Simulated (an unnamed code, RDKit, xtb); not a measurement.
**C4H6F4Si: which of the isomers drawn lies lowest?**

A sample of isomers of C4H6F4Si is drawn. Aim: find which of them has the lowest free energy at 298.15 K, then its properties. The sample is small against all isomers, and the most stable one of this formula need not be in it.

The funnel: GFN2-xTB relaxations, single points with a density functional, relaxations at PBE0-D3(BJ)/def2-SVP, harmonic vibrations (at GFN2-xTB), and a last energy at a higher level. All values are calculated.

### 1 Candidates

Isomers were taken from a list of plausible structures; this is a sample, not all of them. That gives 14 candidates.

```csv
label,SMILES,spin
c034,C/C=C(\F)[SiH2]C(F)(F)F,singlet
c110,C/C=C(\CF)[Si](F)(F)F,singlet
c178,FCC(F)(F)[Si@@H]1C[C@H]1F,singlet
c259,FC(F)(F)[Si@H]1C[C@H](F)C1,singlet
c267,C[SiH2]/C(F)=C/C(F)(F)F,singlet
c299,FC(F)[C@@H]1CC(F)(F)[SiH2]1,singlet
c394,F/C(=C\C[SiH3])C(F)(F)F,singlet
c397,C[C@@H]1[SiH2][C@@]1(F)C(F)(F)F,singlet
c440,C/C(F)=C/C(F)(F)[SiH2]F,singlet
c501,C/C=C(/CF)[Si](F)(F)F,singlet
c546,F/C=C\C[Si@H](F)C(F)F,singlet
c602,FC(F)(F)[C@@]1(F)C[C@@H]1[SiH3],singlet
c941,C[C@@H]1[SiH2][C@]1(F)C(F)(F)F,singlet
c946,FC(F)(F)[C@]1(F)CC[SiH2]1,singlet
```

Candidates are built by distance geometry, with a force field where one applies, in up to four conformers (letters a to d).

### 2 Cheap relaxation of all starts

All 27 starts are relaxed the same way. One of them, c267a (taken from a list of plausible isomers, embedded by distance geometry and MMFF94), in full:

start.xyz reads:

```xyz
15
c267a
C      1.288298    -2.652968    -1.811742
C      1.812912    -0.171389    -0.069791
C      2.089774     1.098190     0.185588
C      1.732955     1.849588     1.415293
F      1.221420    -0.910716     0.889251
F      1.153583     1.067532     2.378016
F      0.943931     2.899124     1.152597
F      2.895800     2.361987     1.987860
Si     2.202129    -1.104665    -1.629525
H      1.540304    -3.358982    -0.986346
H      1.510153    -3.149556    -2.711059
H      0.200786    -2.508870    -1.797065
H      3.689435    -1.337535    -1.740553
H      1.851211    -0.171218    -2.769313
H      2.536106     1.730188    -0.573613
```

Started as:

```console
$ xtb start.xyz --gfn 2 --opt
```

Standard output (excerpt; [...] marks lines left out):

```text
* xtb version 6.7.1
[...]
          :  # basis functions                  48          :
[...]
          :  # electrons                        54          :
[...]
          :  Hamiltonian                  GFN2-xTB          :
[...]
          :  net charge                          0          :
          :  unpaired electrons                  0          :
[...]
   *** convergence criteria satisfied after 13 iterations ***
[...]
   *** GEOMETRY OPTIMIZATION CONVERGED AFTER 38 ITERATIONS ***
[...]
   *** convergence criteria satisfied after 3 iterations ***
[...]
         ::                     SUMMARY                     ::
         :::::::::::::::::::::::::::::::::::::::::::::::::::::
         :: total energy             -32.255351347497 Eh    ::
         :: gradient norm              0.000323035606 Eh/a0 ::
         :: HOMO-LUMO gap              4.284265104812 eV    ::
         ::.................................................::
         :: SCC energy               -32.476166965161 Eh    ::
         :: -> isotropic ES            0.068349676499 Eh    ::
         :: -> anisotropic ES          0.001311496750 Eh    ::
         :: -> anisotropic XC         -0.017900918044 Eh    ::
         :: -> dispersion             -0.009626268931 Eh    ::
         :: repulsion energy           0.220815617664 Eh    ::
         :: add. restraining           0.000000000000 Eh    ::
         :: total charge              -0.000000000000 e     ::
         :::::::::::::::::::::::::::::::::::::::::::::::::::::
[...]
        27        2.0000           -0.4352257             -11.8431 (HOMO)
        28                         -0.2777818              -7.5588 (LUMO)
[...]
     #   Z          covCN         q      C6AA      α(0)
     1   6 C        3.650    -0.204    24.896     7.167
     2   6 C        2.642     0.060    26.648     8.445
     3   6 C        2.901    -0.104    30.632     9.075
     4   6 C        3.333     0.498    17.170     6.570
     5   9 F        0.794    -0.204    11.274     3.966
     6   9 F        0.791    -0.203    11.270     3.965
     7   9 F        0.791    -0.212    11.358     3.981
     8   9 F        0.791    -0.205    11.284     3.968
     9  14 Si       3.600     0.460    99.093    19.119
    10   1 H        0.925     0.060     2.198     2.319
    11   1 H        0.925     0.045     2.387     2.416
    12   1 H        0.925     0.053     2.277     2.360
    13   1 H        0.918    -0.052     4.147     3.185
    14   1 H        0.918    -0.069     4.594     3.352
[...]
     #   Z sym  total        # sym  WBO       # sym  WBO       # sym  WBO
 ---------------------------------------------------------------------------
     1   6 C    3.986 --    11 H    0.984    12 H    0.976    10 H    0.975
                             9 Si   0.951
     2   6 C    3.815 --     3 C    1.869     5 F    1.009     9 Si   0.801
     3   6 C    3.969 --     2 C    1.869    15 H    0.965     4 C    0.962
     4   6 C    3.831 --     3 C    0.962     6 F    0.947     7 F    0.945
                             8 F    0.945
     5   9 F    1.136 --     2 C    1.009
     6   9 F    1.076 --     4 C    0.947
     7   9 F    1.066 --     4 C    0.945
     8   9 F    1.074 --     4 C    0.945
     9  14 Si   3.616 --     1 C    0.951    13 H    0.893    14 H    0.892
                             2 C    0.801
    10   1 H    0.996 --     1 C    0.975
[...]
molecular dipole:
                 x           y           z       tot (Debye)
 q only:        0.116      -1.034      -2.146
   full:       -0.065      -0.976      -1.966       5.580
molecular quadrupole (traceless):
[...]
          | TOTAL ENERGY              -32.255351347497 Eh   |
          | GRADIENT NORM               0.000323035606 Eh/α |
          | HOMO-LUMO GAP               4.284265104812 eV   |
           -------------------------------------------------
[...]
```

### 3 What the search left

27 of the 27 relaxations converged; 2 ended on a minimum already found. 25 distinct structures remain, the lowest 22 here:

```csv
label,start,SMILES after,spin,energy (kcal/mol)
c501a,drawn,C/C=C(/CF)[Si](F)(F)F,singlet,0.0
c501b,drawn,C/C=C(/CF)[Si](F)(F)F,singlet,1.1
c110a,drawn,C/C=C(\CF)[Si](F)(F)F,singlet,2.4
c440b,drawn,C/C(F)=C/C(F)(F)[SiH2]F,singlet,70.0
c440c,drawn,C/C(F)=C/C(F)(F)[SiH2]F,singlet,70.8
c546d,drawn,F/C=C\C[Si@H](F)C(F)F,singlet,84.2
c546a,drawn,F/C=C\C[Si@H](F)C(F)F,singlet,84.4
c546c,drawn,F/C=C\C[Si@H](F)C(F)F,singlet,84.5
c546b,drawn,F/C=C\C[Si@H](F)C(F)F,singlet,85.3
c946b,drawn,FC(F)(F)[C@]1(F)CC[SiH2]1,singlet,104.5
c299a,drawn,FC(F)[C@@H]1CC(F)(F)[SiH2]1,singlet,106.4
c299b,drawn,FC(F)[C@@H]1CC(F)(F)[SiH2]1,singlet,106.8
c602a,drawn,FC(F)(F)[C@@]1(F)C[C@@H]1[SiH3],singlet,108.6
c394a,drawn,F/C(=C\C[SiH3])C(F)(F)F,singlet,112.3
c259a,drawn,FC(F)(F)[Si@H]1C[C@H](F)C1,singlet,113.5
c259b,drawn,FC(F)(F)[Si@H]1C[C@H](F)C1,singlet,113.5
c394b,drawn,F/C(=C\C[SiH3])C(F)(F)F,singlet,115.3
c267a,drawn,C[SiH2]/C(F)=C/C(F)(F)F,singlet,116.7
c034a,drawn,C/C=C(\F)[SiH2]C(F)(F)F,singlet,118.6
c941a,drawn,C[C@@H]1[SiH2][C@]1(F)C(F)(F)F,singlet,122.8
c397a,drawn,C[C@@H]1[SiH2][C@@]1(F)C(F)(F)F,singlet,122.8
c178c,drawn,FCC(F)(F)[Si@@H]1C[C@H]1F,singlet,141.2
```

### 4 Second filter: single points

A choice of the minima (the low ones first, few conformers of a pattern, up to a cap) and the lowest that fell apart get a single point at r2SCAN-D4/def2-SVP on the tight-binding geometry, and one at HF/STO-3G for comparison. The lowest singlets are also tried as triplets at the same geometry (label ending in t). The first, c501a:

input.yaml reads:

```yaml
crystal:
  periodic: [false, false, false]
  atoms:
    - {symbol: C, position_ang: [0.707573, -0.196116, 2.183882]}
    - {symbol: C, position_ang: [1.212441, -0.222181, 0.788177]}
    - {symbol: C, position_ang: [0.973678, 0.700965, -0.144885]}
    - {symbol: C, position_ang: [1.544859, 0.561074, -1.535310]}
    - {symbol: F, position_ang: [2.296835, -0.574853, -1.672567]}
    - {symbol: F, position_ang: [-0.127533, 3.110175, -1.201549]}
    - {symbol: F, position_ang: [0.468372, 3.237227, 1.232890]}
    - {symbol: F, position_ang: [-1.574690, 1.990989, 0.513693]}
    - {symbol: Si, position_ang: [-0.055080, 2.231779, 0.120288]}
    - {symbol: H, position_ang: [0.104124, 0.686321, 2.382201]}
    - {symbol: H, position_ang: [0.107613, -1.085470, 2.374120]}
    - {symbol: H, position_ang: [1.546543, -0.215389, 2.878502]}
    - {symbol: H, position_ang: [1.824970, -1.077950, 0.533825]}
    - {symbol: H, position_ang: [0.745135, 0.504146, -2.282509]}
    - {symbol: H, position_ang: [2.199728, 1.405753, -1.776275]}
basis:
  gaussian: {orbitals: def2-SVP}
total_charge: 0
hamiltonian: {xc: {name: r2SCAN}, dispersion: d4}
scf: {lower_state_search: "off"}
```

Started as:

```console
$ dft run input.yaml --threads 4 --pin off --max-ram 7830MiB --events-out events.jsonl --progress --plain --runs-dir runs
```

Standard output (excerpt; [...] marks lines left out):

```text
Warning: RAYON_NUM_THREADS=4 ignored (pool sized by the plan → 4); use --threads N
Functional definition: r2SCAN
  name "r2SCAN"
[...]
1768 factors; their error is unknown
[...]
mean field -22973.71206279 eV, -844.2683461662 hartree, gradient 6.9e-6 eV, S^2 0.000000; 0 other end points of the search recorded, 0 dependent functions left out
reference -22973.71207318 eV, -844.2683465480 hartree; 40, 40 occupied and 120, 120 virtual orbitals, 1768 factors
Total energy: -22973.81384625 eV, -844.2720866394 hartree
Checks for a lower state left out: stability, starts, cluster_reference, orbital_swaps, neighbouring_geometries, increment
```

It took 2.4 s on 4 threads of Intel Xeon Platinum 8175M at 2.50GHz (Skylake/Cascade Lake), shared host; peak memory 0.23 GiB.

Relative energies in kcal/mol, each column from its lowest structure that stays in one piece:

```csv
label,SMILES,spin,GFN2-xTB,HF/STO-3G,r2SCAN-D4/def2-SVP
c501a,C/C=C(/CF)[Si](F)(F)F,singlet,0.0,0.0,0.0
c501b,C/C=C(/CF)[Si](F)(F)F,singlet,1.1,0.1,1.0
c110a,C/C=C(\CF)[Si](F)(F)F,singlet,2.4,1.7,1.8
c501at,C/C=C(/CF)[Si](F)(F)F,triplet,–,–,90.4
c440b,C/C(F)=C/C(F)(F)[SiH2]F,singlet,70.0,37.8,93.0
```

### 5 Relaxing the best candidates

3 candidates are relaxed at PBE0-D3(BJ)/def2-SVP (chosen among the lowest in one piece, one conformer a pattern, with other spins of them). The first, c501a:

Edit input.yaml of step 4 so:

```diff
@@ -19,5 +19,11 @@
 basis:
-  gaussian: {orbitals: def2-SVP}
+  gaussian:
+    orbitals: def2-SVP
+relax:
+  f_tol: 0.006
+hamiltonian:
+  xc: {name: PBE0}
+  dispersion: d3bj
+scf:
+  lower_state_search: off
 total_charge: 0
-hamiltonian: {xc: {name: r2SCAN}, dispersion: d4}
-scf: {lower_state_search: "off"}
```

Started as:

```console
$ dft run input.yaml --threads 4 --pin off --max-ram 7830MiB --events-out events.jsonl --progress --plain --runs-dir runs
```

Standard output (excerpt; [...] marks lines left out):

```text
Warning: RAYON_NUM_THREADS=4 ignored (pool sized by the plan → 4); use --threads N
[...]
Functional definition: PBE0
  name "PBE0"
[...]
1713 factors; integrals over basis functions are off by at most 3.7e-4 eV
[...]
mean field -22962.82563701 eV, -843.8682773978 hartree, gradient 1.4e-6 eV, S^2 0.000000; 0 other end points of the search recorded, 0 dependent functions left out
[...]
reference -22962.82566567 eV, -843.8682784512 hartree; 40, 40 occupied and 120, 120 virtual orbitals, 1713 factors
relax step   1: F+E_penalty+E_count = -22963.14452781 eV  Δ(F+E_penalty+E_count) = +0.000e0 eV  max|allowed force component| = 8.455e-1 eV/Å  Δτ_max = 0.0000 Å  (16 SCF iters, accepted)
[...]
relax step   5: F+E_penalty+E_count = -22963.25206902 eV  Δ(F+E_penalty+E_count) = -3.769e-5 eV  max|allowed force component| = 1.091e-2 eV/Å  Δτ_max = 0.0040 Å  (13 SCF iters, accepted)
[...]
Atom 6 at     0.530378     3.149490     1.301532 Å, force    -0.000505     0.000225     0.001726 eV/Å
Atom 7 at    -1.557780     1.873681     0.563254 Å, force    -0.001028    -0.000151     0.001747 eV/Å
Atom 8 at    -0.047845     2.209270     0.137101 Å, force     0.001839    -0.000987    -0.005015 eV/Å
Atom 9 at     0.070989     0.729986     2.398833 Å, force     0.000091    -0.000421    -0.000192 eV/Å
Atom 10 at     0.078820    -1.050317     2.385491 Å, force     0.000140     0.000434    -0.000054 eV/Å
Atom 11 at     1.524264    -0.172569     2.890973 Å, force    -0.000254     0.000188    -0.000139 eV/Å
Atom 12 at     1.818545    -1.055904     0.512799 Å, force    -0.000663     0.000311     0.000205 eV/Å
Atom 13 at     0.753807     0.523866    -2.320652 Å, force    -0.000608     0.000039     0.000471 eV/Å
Atom 14 at     2.205314     1.415334    -1.814033 Å, force     0.000474     0.000327     0.000436 eV/Å
Dipole moment:     0.128399    -0.284398     0.128471 e Å
Checks for a lower state left out: stability, starts, cluster_reference, orbital_swaps, neighbouring_geometries, increment
```

Wall time 18 s (4 threads of Intel Xeon Platinum 8175M at 2.50GHz (Skylake/Cascade Lake), shared host); peak memory 0.46 GiB.

Energy change by step (eV): 0.0000, -0.0856, -0.1073, -0.1075, -0.1075, -0.1076.

After the run. Bond lengths: C1–C2 1.489 Å, C2–C3 1.344 Å, C3–C4 1.505 Å, C4–F5 1.367 Å, C3–Si9 1.836 Å, F6–Si9 1.607 Å, F7–Si9 1.604 Å, F8–Si9 1.604 Å, C1–H10 1.099 Å, C1–H11 1.102 Å, C1–H12 1.102 Å, C2–H13 1.097 Å, C4–H14 1.105 Å, C4–H15 1.105 Å. Some angles: C1–C2–C3 126.8°, C2–C3–C4 121.2°, C2–C3–Si9 121.1°, C4–C3–Si9 117.6°, C3–C4–F5 111.6°, C3–Si9–F6 108.9°, C3–Si9–F7 113.7°, C3–Si9–F8 113.7°, F6–Si9–F7 107.3°, F6–Si9–F8 107.3°.

### 6 After refinement

```
 label     spin  r2SCAN-D4/def2-SVP (kcal/mol)  PBE0-D3(BJ)/def2-SVP, relaxed (kcal/mol)     time
 c501a  singlet                            0.0                                       0.0     18 s
 c110a  singlet                            1.8                                       1.2     76 s
c501at  triplet                           90.4                                      56.7  4.1 min
```

c501a: Bond lengths: C1–C2 1.489 Å, C2–C3 1.344 Å, C3–C4 1.505 Å, C4–F5 1.367 Å, C3–Si9 1.836 Å, F6–Si9 1.607 Å, F7–Si9 1.604 Å, F8–Si9 1.604 Å, C1–H10 1.099 Å, C1–H11 1.102 Å, C1–H12 1.102 Å, C2–H13 1.097 Å, C4–H14 1.105 Å, C4–H15 1.105 Å. Some angles: C1–C2–C3 126.8°, C2–C3–C4 121.2°, C2–C3–Si9 121.1°, C4–C3–Si9 117.6°, C3–C4–F5 111.6°, C3–Si9–F6 108.9°, C3–Si9–F7 113.7°, C3–Si9–F8 113.7°, F6–Si9–F7 107.3°, F6–Si9–F8 107.3°.

c110a: Bond lengths: C1–C2 1.490 Å, C2–C3 1.349 Å, C3–C4 1.505 Å, C4–F5 1.371 Å, C3–Si9 1.831 Å, F6–Si9 1.606 Å, F7–Si9 1.604 Å, F8–Si9 1.606 Å, C1–H10 1.102 Å, C1–H11 1.103 Å, C1–H12 1.094 Å, C2–H13 1.098 Å, C4–H14 1.106 Å, C4–H15 1.104 Å. Some angles: C1–C2–C3 128.7°, C2–C3–C4 125.9°, C2–C3–Si9 116.8°, C4–C3–Si9 117.3°, C3–C4–F5 113.2°, C3–Si9–F6 112.3°, C3–Si9–F7 111.3°, C3–Si9–F8 112.4°, F6–Si9–F7 107.8°, F6–Si9–F8 105.4°.

c501at: Bond lengths: C1–C2 1.488 Å, C2–C3 1.459 Å, C3–C4 1.495 Å, C4–F5 1.371 Å, C3–Si9 1.825 Å, F6–Si9 1.606 Å, F7–Si9 1.604 Å, F8–Si9 1.604 Å, C1–H10 1.106 Å, C1–H11 1.104 Å, C1–H12 1.099 Å, C2–H13 1.098 Å, C4–H14 1.110 Å, C4–H15 1.104 Å. Some angles: C1–C2–C3 121.3°, C2–C3–C4 120.3°, C2–C3–Si9 117.3°, C4–C3–Si9 122.5°, C3–C4–F5 111.3°, C3–Si9–F6 111.1°, C3–Si9–F7 111.4°, C3–Si9–F8 113.0°, F6–Si9–F7 107.9°, F6–Si9–F8 107.2°.

### 7 Are they minima? Harmonic frequencies

The lowest few in one piece go on as finalists. In this search the thermal terms come from GFN2-xTB at its own nearest minimum. The first, c501a:

start.xyz reads:

```xyz
15
c501a
C      0.685466    -0.154058     2.175992
C      1.197149    -0.191679     0.778073
C      0.975877     0.719674    -0.184203
C      1.557196     0.556401    -1.562618
F      2.296548    -0.589410    -1.665008
F     -0.114159     3.092705    -1.203051
F      0.530378     3.149490     1.301532
F     -1.557780     1.873681     0.563254
Si    -0.047845     2.209270     0.137101
H      0.070989     0.729986     2.398833
H      0.078820    -1.050317     2.385491
H      1.524264    -0.172569     2.890973
H      1.818545    -1.055904     0.512799
H      0.753807     0.523866    -2.320652
H      2.205314     1.415334    -1.814033
```

Started as:

```console
$ xtb start.xyz --gfn 2 --ohess tight
```

Standard output (excerpt; [...] marks lines left out):

```text
* xtb version 6.7.1
[...]
          :  # basis functions                  48          :
[...]
          :  # electrons                        54          :
[...]
          :  Hamiltonian                  GFN2-xTB          :
[...]
          :  net charge                          0          :
          :  unpaired electrons                  0          :
[...]
   *** convergence criteria satisfied after 13 iterations ***
[...]
   *** GEOMETRY OPTIMIZATION CONVERGED AFTER 8 ITERATIONS ***
[...]
   *** convergence criteria satisfied after 3 iterations ***
[...]
         ::                     SUMMARY                     ::
         :::::::::::::::::::::::::::::::::::::::::::::::::::::
         :: total energy             -32.441288804979 Eh    ::
         :: gradient norm              0.000258931484 Eh/a0 ::
         :: HOMO-LUMO gap              4.442013449412 eV    ::
         ::.................................................::
         :: SCC energy               -32.689168781399 Eh    ::
         :: -> isotropic ES            0.064884665564 Eh    ::
         :: -> anisotropic ES         -0.001615324182 Eh    ::
         :: -> anisotropic XC         -0.001744994132 Eh    ::
         :: -> dispersion             -0.010750651536 Eh    ::
         :: repulsion energy           0.247879976420 Eh    ::
         :: add. restraining           0.000000000000 Eh    ::
         :: total charge               0.000000000000 e     ::
         :::::::::::::::::::::::::::::::::::::::::::::::::::::
[...]
        27        2.0000           -0.4238643             -11.5339 (HOMO)
        28                         -0.2606233              -7.0919 (LUMO)
[...]
molecular dipole:
                 x           y           z       tot (Debye)
 q only:        0.096      -0.419       0.457
   full:        0.197      -0.528       0.355       1.693
molecular quadrupole (traceless):
[...]
          | TOTAL ENERGY              -32.441288804989 Eh   |
          | TOTAL ENTHALPY            -32.331384183277 Eh   |
          | TOTAL FREE ENERGY         -32.381015529844 Eh   |
          | GRADIENT NORM               0.000258898199 Eh/α |
[...]
```

### 8 Zero-point energy and free-energy terms

As xtb prints them, at 298.15 K, with its own treatment of low modes:

```csv
label,SMILES,spin,lowest mode (cm⁻¹),zero-point (kcal/mol),G − E (kcal/mol)
c501a,C/C=C(/CF)[Si](F)(F)F,singlet,25,61.3,37.8
c110a,C/C=C(\CF)[Si](F)(F)F,singlet,13,61.3,37.4
c501at,C/C=C(/CF)[Si](F)(F)F,triplet,16,58.5,34.0
```

### 9 Last filter: a higher level

Single points at CCSD(T)/def2-SVP + MP2/def2-TZVPP - MP2/def2-SVP on the refined geometries decide the order.

c501a, CCSD(T)/def2-SVP:

input.yaml reads:

```yaml
crystal:
  periodic: [false, false, false]
  atoms:
    - {symbol: C, position_ang: [0.685466, -0.154058, 2.175992]}
    - {symbol: C, position_ang: [1.197149, -0.191679, 0.778073]}
    - {symbol: C, position_ang: [0.975877, 0.719674, -0.184203]}
    - {symbol: C, position_ang: [1.557196, 0.556401, -1.562618]}
    - {symbol: F, position_ang: [2.296548, -0.589410, -1.665008]}
    - {symbol: F, position_ang: [-0.114159, 3.092705, -1.203051]}
    - {symbol: F, position_ang: [0.530378, 3.149490, 1.301532]}
    - {symbol: F, position_ang: [-1.557780, 1.873681, 0.563254]}
    - {symbol: Si, position_ang: [-0.047845, 2.209270, 0.137101]}
    - {symbol: H, position_ang: [0.070989, 0.729986, 2.398833]}
    - {symbol: H, position_ang: [0.078820, -1.050317, 2.385491]}
    - {symbol: H, position_ang: [1.524264, -0.172569, 2.890973]}
    - {symbol: H, position_ang: [1.818545, -1.055904, 0.512799]}
    - {symbol: H, position_ang: [0.753807, 0.523866, -2.320652]}
    - {symbol: H, position_ang: [2.205314, 1.415334, -1.814033]}
basis:
  gaussian:
    orbitals: def2-SVP
correlation:
  method: ccsd_t
  frozen_orbitals: {C: 1, H: 0, Si: 5, F: 1}
```

Started as:

```console
$ dft run input.yaml --threads 4 --pin off --max-ram 7830MiB --events-out events.jsonl --progress --plain --runs-dir runs
```

Standard output (excerpt; [...] marks lines left out):

```text
Warning: RAYON_NUM_THREADS=4 ignored (pool sized by the plan → 4); use --threads N
Functional definition: HF
  name "HF"
[...]
1570 factors; integrals over basis functions are off by at most 1.4e-3 eV
[...]
mean field -22893.17703432 eV, -841.3087384584 hartree, gradient 1.4e-6 eV, S^2 0.000000; 0 other end points of the search recorded, 0 dependent functions left out
13 core orbitals not correlated: weight in the atoms' cores, before any rotation towards them, 1.000 or more for the frozen orbitals, at most 0.000 for the correlated occupied ones
reference -22893.17703432 eV, -841.3087384584 hartree; 27, 27 occupied and 120, 120 virtual orbitals, 1570 factors
second order -37.17473184 eV of doubles, -0.00000000 eV of singles
cycle   1  -37.58858434 eV  change   -4.1e-1 eV  update   1.3e-1
[...]
cycle   9  -38.60372593 eV  change   -1.8e-5 eV  update   3.1e-5
perturbative correction -0.92297615 eV, -0.0339187480 hartree
Total energy: -22932.70373640 eV, -842.7613179679 hartree
```

Run time: 51 s. Hardware: 4 threads of Intel Xeon Platinum 8175M at 2.50GHz (Skylake/Cascade Lake), shared host; peak memory 1.8 GiB.

(Continued in part 2 of 2.)
